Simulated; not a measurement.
# InB3: one candidate structure

Where does InB3 go from the start given, Ni3Sn (D0_19) type (P6_3/mmc, No. 194)?

Method: DFT PBE, scalar-relativistic, plane waves, PAW.

**1. The starting structure**

The structure is hexagonal, space group P6_3/mmc (No. 194). Conventional cell: a = 5.031 Å, b = 5.031 Å, c = 4.039 Å, α = 90.00°, β = 90.00°, γ = 120.00°. In (site symmetry -6m2) is surrounded by 12 B at 2.49 to 2.52 Å. B (site symmetry mm2) is surrounded by 4 In at 2.49 to 2.52 Å and 8 B at 2.49 to 2.52 Å.

Coordinates:

```cif
data_structure
_symmetry_space_group_name_H-M 'P6_3/mmc'
_symmetry_Int_Tables_number 194
_cell_length_a 5.0314
_cell_length_b 5.0314
_cell_length_c 4.0385
_cell_angle_alpha 90.000
_cell_angle_beta 90.000
_cell_angle_gamma 120.000
_cell_volume 88.54
loop_
_atom_site_label
_atom_site_type_symbol
_atom_site_symmetry_multiplicity
_atom_site_Wyckoff_symbol
_atom_site_fract_x
_atom_site_fract_y
_atom_site_fract_z
_atom_site_occupancy
In1 In 2 c 0.33333 0.66667 0.25000 1
B1 B 6 h 0.83300 0.66600 0.25000 1
```

**2. Quick check of gap, pressure and forces**

The input, input.yaml:

```yaml
crystal:
  lattice:
    - [5.0314330407, 0.0, 0.0]
    - [-2.5157165204, 4.3573488307, 0.0]
    - [0.0, 0.0, 4.0385013266]
  atoms:
    - { symbol: In, position: [0.3333333333, 0.6666666667, 0.25] }
    - { symbol: In, position: [0.6666666667, 0.3333333333, 0.75] }
    - { symbol: B, position: [0.833, 0.666, 0.25] }
    - { symbol: B, position: [0.167, 0.833, 0.75] }
    - { symbol: B, position: [0.334, 0.167, 0.25] }
    - { symbol: B, position: [0.167, 0.334, 0.75] }
    - { symbol: B, position: [0.833, 0.167, 0.25] }
    - { symbol: B, position: [0.666, 0.833, 0.75] }
basis:
  ecutwfc: 420
kpoints:
  mp_grid: { grid: [6, 6, 4] }
hamiltonian:
  xc: pbe
scf:
  occupations: { method: gaussian, width: 0.1 }
  lower_state_search: "off"
output:
  forces: true
  stress: true
  eigenvalues: true
```

The run is started by

```bash
dft run input.yaml --threads 1 --pin off --max-ram 2560MiB --backend cpu --events-out ev --progress --plain --runs-dir out
```

Log (excerpt; [...] marks lines left out):

```text
Warning: RAYON_NUM_THREADS=1 ignored (pool sized by the plan → 1); use --threads N
[...]
Pseudopotentials: kind: paw
Pseudopotential: In, paw, valence charge 13, recommended cutoff 420 eV (normal), In.paw
Pseudopotential: B, paw, valence charge 3, recommended cutoff 420 eV (normal), B.paw
Functional definition: PBE
[...]
Crystal: 8 atoms, lattice volume = 88.539 Å³
Basis set: ecut = 420 eV, 1699 PW (Γ), exchange–correlation on 72×72×54 points (8 copies of the dense FFT grid, shifted against one another)
Bands: 30, of which v1, the nominal top of the filled ones, is band 22 counted from 1 (21 counted from 0)
Symmetry: 24 space group operations
Space group: P63/mmc (ITA 194), of the structure as read, at distance tolerance 4.5e-5 Å
[...]
Entropy (-TS):   -0.006931 eV (-0.866 meV/atom)
Fermi energy:    11.649394 eV
[...]
--- Forces (eV/Å), atoms counted from 1 ---
  atom   1  In     0.00000000     0.00000000     0.00000000
  atom   2  In     0.00000000    -0.00000000     0.00000000
  atom   3  B     -0.00000000     1.24437876     0.00000000
  atom   4  B     -1.07766362     0.62218938     0.00000000
  atom   5  B     -1.07766362    -0.62218938     0.00000000
  atom   6  B      0.00000000    -1.24437876     0.00000000
  atom   7  B      1.07766362    -0.62218938     0.00000000
  atom   8  B      1.07766362     0.62218938     0.00000000
[...]
--- Stress (GPa, compression-positive) ---
        6.068254      -0.000000       0.000000
       -0.000000       6.068254      -0.000000
        0.000000      -0.000000       6.841390
  P = ⅓ Tr σ = 6.3260 GPa (63.260 kbar)
--- Band table (eV; the first three rows and the last of 21) ---
[...]
```

Run time: 2.1 s. Hardware: 1 thread of an x86-64 CPU, shared host; peak memory 0.41 GiB.

Read-out: pressure 6.3 GPa, largest force 1.24 eV/Å, gap on this mesh none (metal). Stress or forces are large, so a loose relaxation on a coarse mesh comes first.

[end of part 1 of 4]
